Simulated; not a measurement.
# CoCl3: one candidate structure, part 2 of 3

Where does CoCl3 go from the start given, BiF3 (D0_3) type (Fm-3m, No. 225)?

DFT r2SCAN, scalar-relativistic, plane waves, PAW. Earlier steps stand in the parts before.

**3. Rough relaxation on the coarse mesh**

Contents of input.yaml:

```yaml
crystal:
  lattice:
    - [0.0, 3.686705397, 3.686705397]
    - [3.686705397, 0.0, 3.686705397]
    - [3.686705397, 3.686705397, 0.0]
  atoms:
    - { symbol: Co, position: [0.0, 0.0, 0.0], spin: 3.0 }
    - { symbol: Cl, position: [0.5, 0.5, 0.5] }
    - { symbol: Cl, position: [0.25, 0.25, 0.25] }
    - { symbol: Cl, position: [0.75, 0.75, 0.75] }
basis:
  ecutwfc: 500
kpoints:
  mp_grid: { grid: [4, 4, 4] }
hamiltonian:
  xc: r2scan
scf:
  occupations: { method: gaussian, width: 0.1 }
  lower_state_search: "off"
output:
  forces: true
  stress: true
  eigenvalues: true
  populations: true
magnetization:
  spin_polarized: true
relax:
  adjacent_minimum: "off"
  f_tol: 0.04
  max_steps: 70
  cell: { stress_tol: 0.4 }
```

Run with:

```console
$ dft run input.yaml --threads 1 --pin off --max-ram 2560MiB --backend cpu --events-out ev --progress --plain --runs-dir out
```

Output:

```text
Warning: RAYON_NUM_THREADS=1 ignored (pool sized by the plan → 1); use --threads N
Engine: dft, aarch64-unknown-linux-gnu
Pseudopotentials: kind: paw
Pseudopotential: Co, paw, valence charge 17, recommended cutoff 500 eV (meta_gga), Co.paw
Pseudopotential: Cl, paw, valence charge 7, recommended cutoff 500 eV (meta_gga), Cl.paw
Functional definition: r2SCAN
  parameter k0 = 0.174
  parameter k1 = 0.065
  parameter a1 = 4.9479
  exchange = r2scan_x(k0 = k0, k1 = k1, a1 = a1)
  correlation = r2scan_c
Crystal: 4 atoms, lattice volume = 100.218 Å³
Basis set: ecut = 500 eV, 2637 PW (Γ), exchange–correlation on 160×160×160 points (64 copies of the dense FFT grid, shifted against one another)
Bands: 25, of which v1, the nominal top of the filled ones, is band 19 counted from 1 (18 counted from 0)
Symmetry: 48 space group operations
Space group: Fm-3m (ITA 225), of the structure as read, at distance tolerance 4.6e-5 Å
Magnetic group: BNS 225.116 (UNI 1618), of the structure as read, at distance tolerance 4.6e-5 Å
k-points: 8 of 64
Non-local potential: Co, projectors of the file, l = 0: 3, l = 1: 2, l = 2: 3, l = 3: 1
Non-local potential: Cl, projectors of the file, l = 0: 2, l = 1: 2, l = 2: 2
PAW form: soft (Blöchl's): semilocal exchange-correlation on the pseudo side does not see the compensation charge
PAW frozen core: Co, regenerated for the run's functional (the file was generated under x = pbe(κ = 0.804, μ = 0.2195149727645171), c = pbe(β = 0.06672455060314922))
PAW frozen core: Cl, regenerated for the run's functional (the file was generated under x = pbe(κ = 0.804, μ = 0.2195149727645171), c = pbe(β = 0.06672455060314922))
PAW one-centre angular grid: Co, 590 points (default); XC on 160 Gauss nodes
PAW one-centre angular grid: Cl, 302 points (default); XC on 160 Gauss nodes
Starting moments: Σ|m| = 3 μB on 1 of 4 sites
Initial wavefunctions: pseudopotential atomic-orbital guess
Functional: x = r2scan, c = r2scan; τ floored in thin density (d = 2e-4 eV/Å³)
SCF iter   1: F=-8296.546006 eV  HF=-8386.103822 eV  |F-HF|=8.96e1  |Δ(HF+E_count)|=         —  Δρ=2.83e-1 (↑4.39e-2 ↓2.83e-1)  dr2=1.01e2  dr2_τ=3.64e-1  dr2_m=1.50e1  M=0.191 μB ∫|m|=0.294 μB  β_m=0.30  ethr=3.10e-3  ⟨swp⟩=6.2  Hψ=1790  notcnv=0
preconditioner: auto → Kerker (q_TF=auto, 2.321 Å⁻¹)  [metal: Δε(μ)=0.022 eV  Ē_g=9.062 eV  σ=0.100 eV  W_gap=0.13  n_scr=14 (ndim 8)  ℏωp=20.3 eV  f_vac=0.000  D(μ)=10.18/eV (n_scr^D=136)]
spin=Collinear: Kerker preconditioning applied to the charge; magnetization (m = ρ↑ − ρ↓) channel mixes plain (no charge-response kernel on spin).
SCF iter   2: F=-8323.074978 eV  HF=-8388.055964 eV  |F-HF|=6.50e1  |Δ(HF+E_count)|=    1.95e0  Δρ=2.35e-1 (↑7.63e-2 ↓2.35e-1)  dr2=7.18e1  dr2_τ=6.21e-1  dr2_m=6.74e0  M=5.969 μB ∫|m|=5.969 μB  β_m=0.30  ethr=3.10e-3  ⟨swp⟩=3.9  Hψ=1183  notcnv=0  defer=2
Mixer restart at iter 2: flushing history
preconditioner: auto → none  [insulator: Δε(μ)=0.300 eV  Ē_g=9.787 eV  σ=0.100 eV  W_gap=0.88  n_scr=14 (ndim 8)  ℏωp=20.3 eV  f_vac=0.000  D(μ)=0.46/eV (n_scr^D=0)  ε∞_Penn≈5.3]
spin-set hold released at iteration 2 (the charge has settled, or the pull on large starting moments outlasts its swing): the magnetisation degrees of freedom join the quasi-Newton model from the next iteration; the mixer history was flushed
SCF iter   3: F=-8237.275855 eV  HF=-8409.867672 eV  |F-HF|=1.73e2  |Δ(HF+E_count)|=    2.18e1  Δρ=3.61e-1 (↑6.89e-2 ↓3.61e-1)  dr2=1.88e2  dr2_τ=8.86e-1  dr2_m=2.17e1  M=0.723 μB ∫|m|=0.727 μB  β_m=1.20  ethr=3.10e-3  ⟨swp⟩=4.1  Hψ=1517  notcnv=0  defer=23  κ⁻¹=1.0e0(r=1)
SCF iter   4: F=-8363.371335 eV  HF=-8379.468807 eV  |F-HF|=1.61e1  |Δ(HF+E_count)|=    3.04e1  Δρ=1.29e-1 (↑2.19e-2 ↓1.29e-1)  dr2=1.96e1  dr2_τ=1.79e-1  dr2_m=4.22e0  M=2.329 μB ∫|m|=2.329 μB  β_m=1.20  ethr=3.10e-3  ⟨swp⟩=3.8  Hψ=1260  notcnv=0  κ⁻¹=1.0e-2(r=2)
SCF iter   5: F=-8375.796600 eV  HF=-8379.265231 eV  |F-HF|=3.47e0  |Δ(HF+E_count)|=   2.04e-1  Δρ=6.02e-2 (↑1.93e-2 ↓6.02e-2)  dr2=4.53e0  dr2_τ=5.16e-2  dr2_m=7.14e-1  M=3.998 μB ∫|m|=3.999 μB  β_m=1.20  ethr=3.10e-3  ⟨swp⟩=2.5  Hψ=692  notcnv=0  defer=3  κ⁻¹=8.5e-4(r=3)
SCF iter   6: F=-8330.295444 eV  HF=-8380.787081 eV  |F-HF|=5.05e1  |Δ(HF+E_count)|=    1.52e0  Δρ=2.25e-1 (↑1.91e-2 ↓2.25e-1)  dr2=5.79e1  dr2_τ=3.01e-1  dr2_m=1.18e1  M=1.744 μB ∫|m|=1.761 μB  β_m=1.20  ethr=3.10e-3  ⟨swp⟩=2.9  Hψ=805  notcnv=0  defer=3  κ⁻¹=1.2e-4(r=4)
SCF iter   7: F=-8358.797007 eV  HF=-8380.063092 eV  |F-HF|=2.13e1  |Δ(HF+E_count)|=   7.24e-1  Δρ=1.46e-1 (↑9.81e-3 ↓1.46e-1)  dr2=2.46e1  dr2_τ=1.65e-1  dr2_m=4.98e0  M=2.991 μB ∫|m|=3.007 μB  β_m=1.20  ethr=3.10e-3  ⟨swp⟩=2.1  Hψ=613  notcnv=0  defer=4  κ⁻¹=5.6e-5(r=5)
SCF iter   8: F=-8359.399803 eV  HF=-8380.061444 eV  |F-HF|=2.07e1  |Δ(HF+E_count)|=   1.65e-3  Δρ=1.44e-1 (↑9.69e-3 ↓1.44e-1)  dr2=2.39e1  dr2_τ=1.57e-1  dr2_m=4.85e0  M=3.053 μB ∫|m|=3.070 μB  β_m=1.20  ethr=3.10e-3  ⟨swp⟩=1.0  Hψ=477  notcnv=0  defer=4  κ⁻¹=3.0e-7(r=6)
SCF iter   9: F=-8357.242172 eV  HF=-8379.957379 eV  |F-HF|=2.27e1  |Δ(HF+E_count)|=   1.04e-1  Δρ=1.50e-1 (↑1.33e-2 ↓1.50e-1)  dr2=2.62e1  dr2_τ=1.60e-1  dr2_m=5.35e0  M=2.163 μB ∫|m|=2.184 μB  β_m=1.20  ethr=3.10e-3  ⟨swp⟩=1.0  Hψ=460  notcnv=0  defer=4  κ⁻¹=1.8e-7(r=7)
SCF iter  10: F=-8375.873594 eV  HF=-8379.675741 eV  |F-HF|=3.80e0  |Δ(HF+E_count)|=   2.82e-1  Δρ=6.49e-2 (↑9.84e-3 ↓6.49e-2)  dr2=4.82e0  dr2_τ=3.59e-2  dr2_m=9.98e-1  M=2.307 μB ∫|m|=2.507 μB  β_m=1.20  ethr=3.10e-3  ⟨swp⟩=1.8  Hψ=491  notcnv=0  defer=4  κ⁻¹=1.4e-7(r=8)
SCF iter  11: F=-8376.201458 eV  HF=-8379.784614 eV  |F-HF|=3.58e0  |Δ(HF+E_count)|=   1.09e-1  Δρ=6.28e-2 (↑9.98e-3 ↓6.28e-2)  dr2=4.53e0  dr2_τ=3.21e-2  dr2_m=9.42e-1  M=2.419 μB ∫|m|=2.484 μB  β_m=1.20  ethr=3.10e-3  ⟨swp⟩=1.1  Hψ=593  notcnv=0  defer=3  κ⁻¹=5.5e-7(r=8)
SCF iter  12: F=-8380.019067 eV  HF=-8380.220640 eV  |F-HF|=2.02e-1  |Δ(HF+E_count)|=   4.36e-1  Δρ=1.88e-2 (↑6.16e-3 ↓1.88e-2)  dr2=4.03e-1  dr2_τ=4.22e-3  dr2_m=7.36e-2  M=2.852 μB ∫|m|=2.904 μB  β_m=1.20  ethr=3.10e-3  ⟨swp⟩=2.0  Hψ=541  notcnv=0  defer=3  κ⁻¹=5.8e-7(r=8)
SCF iter  13: F=-8380.420581 eV  HF=-8380.400638 eV  |F-HF|=1.99e-2  |Δ(HF+E_count)|=   1.80e-1  Δρ=3.51e-3 (↑2.03e-3 ↓3.51e-3)  dr2=4.62e-3  dr2_τ=2.55e-4  dr2_m=2.49e-3  M=3.104 μB ∫|m|=3.134 μB  β_m=1.20  ethr=1.06e-3  ⟨swp⟩=2.0  Hψ=656  notcnv=0  defer=20  κ⁻¹=7.8e-7(r=8)
SCF iter  14: F=-8380.419872 eV  HF=-8380.417959 eV  |F-HF|=1.91e-3  |Δ(HF+E_count)|=   1.73e-2  Δρ=2.56e-3 (↑8.35e-4 ↓2.56e-3)  dr2=5.31e-3  dr2_τ=1.03e-4  dr2_m=1.11e-3  M=3.025 μB ∫|m|=3.054 μB  β_m=1.20  ethr=1.22e-5  ⟨swp⟩=2.4  Hψ=678  notcnv=0  defer=20  κ⁻¹=5.4e-6(r=8)
SCF iter  15: F=-8380.417968 eV  HF=-8380.421723 eV  |F-HF|=3.75e-3  |Δ(HF+E_count)|=   3.76e-3  Δρ=2.53e-3 (↑4.41e-4 ↓2.53e-3)  dr2=6.54e-3  dr2_τ=5.64e-5  dr2_m=1.17e-3  M=2.988 μB ∫|m|=3.018 μB  β_m=1.20  ethr=1.22e-5  ⟨swp⟩=1.5  Hψ=460  notcnv=0  defer=20  κ⁻¹=4.5e-6(r=8)
SCF iter  16: F=-8380.417530 eV  HF=-8380.422348 eV  |F-HF|=4.82e-3  |Δ(HF+E_count)|=   6.25e-4  Δρ=2.35e-3 (↑4.35e-4 ↓2.35e-3)  dr2=6.50e-3  dr2_τ=5.20e-5  dr2_m=1.05e-3  M=3.008 μB ∫|m|=3.038 μB  β_m=1.20  ethr=1.22e-5  ⟨swp⟩=1.0  Hψ=444  notcnv=0  defer=20  κ⁻¹=2.5e-6(r=8)
SCF iter  17: F=-8380.418073 eV  HF=-8380.422339 eV  |F-HF|=4.27e-3  |Δ(HF+E_count)|=   8.70e-6  Δρ=2.16e-3 (↑2.75e-4 ↓2.16e-3)  dr2=5.38e-3  dr2_τ=3.47e-5  dr2_m=9.62e-4  M=2.998 μB ∫|m|=3.029 μB  β_m=1.20  ethr=1.22e-5  ⟨swp⟩=1.0  Hψ=444  notcnv=0  defer=20  κ⁻¹=9.1e-7(r=8)
SCF iter  18: F=-8380.419516 eV  HF=-8380.422147 eV  |F-HF|=2.63e-3  |Δ(HF+E_count)|=   1.93e-4  Δρ=1.65e-3 (↑2.84e-4 ↓1.65e-3)  dr2=3.13e-3  dr2_τ=1.78e-5  dr2_m=6.43e-4  M=3.007 μB ∫|m|=3.037 μB  β_m=1.20  ethr=1.22e-5  ⟨swp⟩=1.0  Hψ=444  notcnv=0  defer=20  κ⁻¹=1.8e-6(r=8)
SCF iter  19: F=-8380.421304 eV  HF=-8380.421833 eV  |F-HF|=5.29e-4  |Δ(HF+E_count)|=   3.13e-4  Δρ=7.46e-4 (↑1.87e-4 ↓7.46e-4)  dr2=6.03e-4  dr2_τ=2.45e-6  dr2_m=1.71e-4  M=2.990 μB ∫|m|=3.021 μB  β_m=1.20  ethr=8.23e-6  ⟨swp⟩=1.0  Hψ=444  notcnv=0  defer=20  κ⁻¹=9.8e-7(r=8)
SCF iter  20: F=-8380.421825 eV  HF=-8380.421808 eV  |F-HF|=1.69e-5  |Δ(HF+E_count)|=   2.54e-5  Δρ=1.17e-4 (↑1.12e-4 ↓1.17e-4)  dr2=1.24e-5  dr2_τ=1.14e-6  dr2_m=6.41e-6  M=2.978 μB ∫|m|=3.012 μB  β_m=1.20  ethr=1.59e-6  ⟨swp⟩=1.5  Hψ=521  notcnv=0  defer=20  κ⁻¹=2.0e-6(r=8)
SCF iter  21: F=-8380.421816 eV  HF=-8380.421813 eV  |F-HF|=3.14e-6  |Δ(HF+E_count)|=   4.65e-6  Δρ=2.64e-5 (↑2.26e-5 ↓2.64e-5)  dr2=1.64e-6  dr2_τ=4.40e-8  dr2_m=2.19e-7  M=2.988 μB ∫|m|=3.021 μB  β_m=1.20  ethr=3.26e-8  ⟨swp⟩=2.9  Hψ=710  notcnv=0  defer=20  κ⁻¹=7.5e-5(r=8)
SCF iter  22: F=-8380.421816 eV  HF=-8380.421815 eV  |F-HF|=1.25e-6  |Δ(HF+E_count)|=   2.44e-6  Δρ=1.87e-5 (↑1.31e-5 ↓1.87e-5)  dr2=4.73e-7  dr2_τ=1.68e-8  dr2_m=1.39e-7  M=2.990 μB ∫|m|=3.023 μB  β_m=1.20  ethr=4.33e-9  ⟨swp⟩=2.1  Hψ=642  notcnv=0  defer=20  κ⁻¹=6.4e-5(r=8)
SCF iter  23: F=-8380.421816 eV  HF=-8380.421816 eV  |F-HF|=1.22e-7  |Δ(HF+E_count)|=   1.14e-6  Δρ=9.93e-6 (↑4.98e-6 ↓9.93e-6)  dr2=1.19e-7  dr2_τ=1.67e-9  dr2_m=1.55e-8  M=2.989 μB ∫|m|=3.022 μB  β_m=1.20  ethr=1.24e-9  ⟨swp⟩=2.1  Hψ=649  notcnv=0  defer=20  κ⁻¹=1.1e-5(r=8)
SCF iter  24: F=-8380.421816 eV  HF=-8380.421816 eV  |F-HF|=7.88e-8  |Δ(HF+E_count)|=   1.00e-7  Δρ=3.50e-6 (↑3.28e-6 ↓3.50e-6)  dr2=1.41e-8  dr2_τ=3.28e-10  dr2_m=4.30e-10  M=2.989 μB ∫|m|=3.022 μB  β_m=1.20  ethr=2.63e-10  ⟨swp⟩=6.2  Hψ=1451  notcnv=0  κ⁻¹=1.3e-6(r=8)
SCF iter  25: F=-8380.421816 eV  HF=-8380.421816 eV  |F-HF|=6.49e-9  |Δ(HF+E_count)|=   8.01e-8  Δρ=9.56e-7 (↑9.56e-7 ↓7.83e-7)  dr2=7.55e-10  dr2_τ=2.41e-11  dr2_m=1.32e-10  M=2.989 μB ∫|m|=3.022 μB  ethr=3.71e-11  ⟨swp⟩=3.4  Hψ=1201  notcnv=0
SCF 1 converged in 25 iterations: F = -8380.421816 eV  dr2 = 7.55e-10
relax step   1: F+E_penalty+E_count = -8380.42181630 eV  Δ(F+E_penalty+E_count) = +0.000e0 eV  max|allowed force component| = 9.252e-18 eV/Å  Δτ_max = 0.0000 Å  P = -7.739 GPa  Ω = 100.218 Å³  (25 SCF iters, dr2 threshold 1.00e-7 eV, accepted)
[... 21 lines left out ...]
relax step   2: F+E_penalty+E_count = -8381.10445137 eV  Δ(F+E_penalty+E_count) = -6.826e-1 eV  max|allowed force component| = 4.163e-17 eV/Å  Δτ_max = 0.0000 Å  P = -5.197 GPa  Ω = 86.264 Å³  energy of the carried Pulay correction = +4.683e-3 eV  (13 SCF iters, dr2 threshold 4.00e-7 eV, accepted)
[... 14 lines left out ...]
relax step   3: F+E_penalty+E_count = -8381.30680438 eV  Δ(F+E_penalty+E_count) = -2.024e-1 eV  max|allowed force component| = 4.857e-17 eV/Å  Δτ_max = 0.0000 Å  P = +1.115 GPa  Ω = 73.669 Å³  energy of the carried Pulay correction = +9.558e-3 eV  (10 SCF iters, dr2 threshold 4.00e-7 eV, accepted)
[... 13 lines left out ...]
relax step   4: F+E_penalty+E_count = -8381.31095002 eV  Δ(F+E_penalty+E_count) = -4.146e-3 eV  max|allowed force component| = 4.973e-17 eV/Å  Δτ_max = 0.0000 Å  P = -0.269 GPa  Ω = 75.618 Å³  energy of the carried Pulay correction = +8.758e-3 eV  (8 SCF iters, dr2 threshold 4.00e-7 eV, accepted)
[... 14 lines left out ...]
relax step   5: F+E_penalty+E_count = -8381.30611355 eV  Δ(F+E_penalty+E_count) = +4.836e-3 eV  max|allowed force component| = 2.429e-17 eV/Å  Δτ_max = 0.0000 Å  P = -0.317 GPa  Ω = 75.618 Å³  stress off target by 3.17e-1 GPa  SCF on the basis re-selected at this cell (its energy is not comparable with the rows above)  (9 SCF iters)
basis re-selected at this cell: Δ(F+E_penalty+E_count) = +4.836e-3 eV, ΔP = -0.048 GPa vs the last step (what re-selecting the basis moved, of the pressure what is left beyond the Pulay correction that the steps carried, after the strain that the cell walked since its last selection, with what the two solves' SCF thresholds leave and, on support functions, any second-order correction that the steps lacked; it is no measure of the basis error at this ecutwfc). The dense FFT grid was sized anew with the basis: this SCF ran on 36×36×36 points, the steps before it on 40×40×40, so part of this shift can come from that change (see relax.cell in the input reference). This SCF's stress stands 3.17e-1 GPa from its target on what of the cell is left free (relax.cell.stress_tol is 4.00e-1 GPa) and its largest allowed force component is 2.43e-17 eV/Å (relax.f_tol is 4.00e-2 eV/Å): within both
SCF converged after 9 iterations
Stability not checked: this state was not tested for a lower state beside it, because the mixer in use, unlike msr1, does not test its closes by its own steps (another_mixer; see scf.mixing.algorithm and scf.lower_state_search)
Magnetization: 2.0000 μB (20.0000 up, 18.0000 down)
Absolute magnetization: 3.4421 μB (∫|ρ↑−ρ↓|, with the PAW one-centre terms)
Spin contamination: 0.8238 ħ² per cell (⟨S²⟩ above its minimum at these occupations)
Per-site moments (μB) at R_I (Å): [(2.6720716451306314, 1.1990017399910256), (-0.5102636684890598, 1.1990017399910256), (-0.06861902841257485, 1.1990017399910256), (-0.06861902841257474, 1.1990017399910256)]
Free energy (F): -8381.306114 eV
Harris-Foulkes:  -8381.306114 eV  (|F-HF|=3.64e-11)
Internal energy: -8381.290828 eV  (E = F + TS)
E sigma→0 (E₀):  -8381.298471 eV
Entropy (-TS):   -0.015286 eV (-3.822 meV/atom)
Fermi energy:    6.067929 eV
--- Per-component energies (eV) ---
  E_band       = -488.792741
  E_kinetic    = 918.864259
  E_local      = -4624.398523  (includes V_loc(G=0)·N_el)
  E_nonlocal   = 557.213450
  E_hartree    = 1872.879075
  E_xc         = -461.637209
  E_vxc        = -620.548883  (∫ρ·V_xc dr)
  E_paw        = -3528.702835  (= ΣΔE_a)
  E_vpaw       = -499.908039  (= ΣTr[D̂ρ^β])
  E_aug_tail   = 0.000154  (compensation charges beyond the density's cutoff)
  E_vtau       = 34.226278  (kinetic-family band-sum trace: ∫τ·v_τ [+ j·A + Jᵃ·Aᵃ] dr)
  E_ewald      = -3114.804773
  E_core_change = -0.704427  (= ΣΔE_core)
  E_smearing   = -0.015286  (= −TS)
  E_closure    = 0.000000  (closes the sum)
  Σ components = -8381.306114   (vs F -8381.306114, Δ=0.00e0)
--- Forces (eV/Å), atoms counted from 1 ---
  atom   1  Co    -0.00000000     0.00000000    -0.00000000
  atom   2  Cl     0.00000000    -0.00000000    -0.00000000
  atom   3  Cl    -0.00000000    -0.00000000    -0.00000000
  atom   4  Cl     0.00000000     0.00000000     0.00000000
  max |Σ_I F_I| component: 1.85e-17 eV/Å
--- Stress (GPa, compression-positive) ---
       -0.317235       0.000000      -0.000000
        0.000000      -0.317235       0.000000
       -0.000000       0.000000      -0.317235
  P = ⅓ Tr σ = -0.3172 GPa (-3.172 kbar)
--- Band table (eV; the first three rows and the last of 16) ---
  k-point 0 ↑: bands = ["-95.2720", "-57.0989", "-57.0989", "-57.0989", "-10.2966", "-8.3100", "-7.0236", "1.1907", "1.1907", "1.1907", "3.0032", "3.0032", "3.1310", "3.1310", "3.1310", "3.5154", "3.5154", "3.5154", "5.2832", "5.2832", "5.2832", "8.0546", "13.8961", "13.8961", "13.8961"]
  k-point 1 ↑: bands = ["-95.2720", "-57.0989", "-57.0989", "-57.0989", "-9.9779", "-8.5081", "-7.3132", "1.2334", "1.2334", "1.4086", "2.3363", "2.5468", "2.5468", "3.2665", "3.2665", "3.4885", "3.4885", "3.8161", "5.4590", "5.7051", "5.7051", "9.2978", "13.2225", "13.2225", "13.5964"]
  k-point 2 ↑: bands = ["-95.2720", "-57.0989", "-57.0989", "-57.0989", "-9.3540", "-8.9988", "-7.6176", "1.2644", "1.2644", "1.5900", "1.9914", "2.3929", "2.3929", "3.1255", "3.1255", "3.4389", "3.4389", "3.7084", "6.0081", "6.1830", "6.1830", "9.6000", "13.0505", "13.0505", "14.7371"]
  k-point 7 ↓: bands = ["-90.9128", "-52.8891", "-52.8891", "-52.8891", "-9.0262", "-9.0262", "-8.9069", "0.3812", "1.9712", "1.9712", "2.3823", "4.4022", "4.4038", "4.5972", "4.6820", "5.3072", "5.3072", "5.3248", "7.1260", "7.1260", "7.2467", "10.1081", "14.3671", "14.3671", "14.4158"]
--- Relaxed structure (4 steps of the walk, 4 accepted, 1 SCFs on fresh bases) ---
  F+E_penalty+E_count = -8381.30611355 eV   max|allowed force component| = 2.429e-17 eV/Å   (the final SCF, on the basis selected at the relaxed cell)
  cell:  # Å, volume = 75.6181 Å³
    - [-6.241830740297097e-34, 3.3563344356007194, 3.3563344356007194]
    - [3.3563344356007194, -6.623983642764267e-34, 3.3563344356007194]
    - [3.3563344356007194, 3.3563344356007194, 8.279979553455335e-34]
  atoms:
    - { symbol: Co, position: [1.5109088731714966e-34, -1.9717488333622403e-34, 1.7872427976401172e-35] }
    - { symbol: Cl, position: [0.49999999999999994, 0.49999999999999994, 0.49999999999999994] }
    - { symbol: Cl, position: [0.24999999999999997, 0.24999999999999997, 0.24999999999999997] }
    - { symbol: Cl, position: [0.7499999999999999, 0.7499999999999999, 0.7499999999999999] }
--- Löwdin populations: 4 sites ---
  site symbol       q [e]    m [muB]
     0     Co     15.8242     2.6759
     1     Cl      7.2529    -0.5506
     2     Cl      7.3664    -0.0637
     3     Cl      7.3664    -0.0637
  spilling = 0.005002 (of n_electrons = 38.000000)
```

Run time: 53 s. Hardware: 1 thread of Arm Neoverse V2, shared host; peak memory 0.65 GiB.

Step by step:

| step | E - E(step 1) (eV/cell) | largest force component (eV/Å) | pressure (GPa) | volume (Å³) |
| --- | --- | --- | --- | --- |
| 1 | 0.0000 | 0.0000 | -7.74 | 100.22 |
| 2 | -0.6826 | 0.0000 | -5.20 | 86.26 |
| 3 | -0.8850 | 0.0000 | 1.11 | 73.67 |
| 4 | -0.8891 | 0.0000 | -0.27 | 75.62 |
| 5 | -0.8843 | 0.0000 | -0.32 | 75.62 |

Step 1 is the start. Step 5 repeats the geometry before it on a plane-wave basis chosen anew for that cell, so its energy need not be comparable with the rows above.

Lengths and angles in the start's conventional setting:

|  | before | after | change |
| --- | --- | --- | --- |
| a (Å) | 7.373 | 6.713 | -9.0 % |
| b (Å) | 7.373 | 6.713 | -9.0 % |
| c (Å) | 7.373 | 6.713 | -9.0 % |
| volume (Å³/atom) | 25.05 | 18.90 | -24.5 % |
| shortest distance (Å) | 3.193 | 2.907 | -9.0 % |
| space group (0.01 Å) | Fm-3m | Fm-3m | same |

The run keeps the 48 symmetry operations of the start, so it could not have lowered the symmetry.

By site:

```csv
atom,moment in the atom's sphere (μB),Löwdin electrons
Co1,2.67,15.82
Cl2,-0.51,7.25
Cl3,-0.07,7.37
Cl4,-0.07,7.37
```

The Löwdin counts miss 0.19 of the 38 electrons, which the atomic orbitals do not span, so they are no charges.

(Continued in part 3 of 3.)
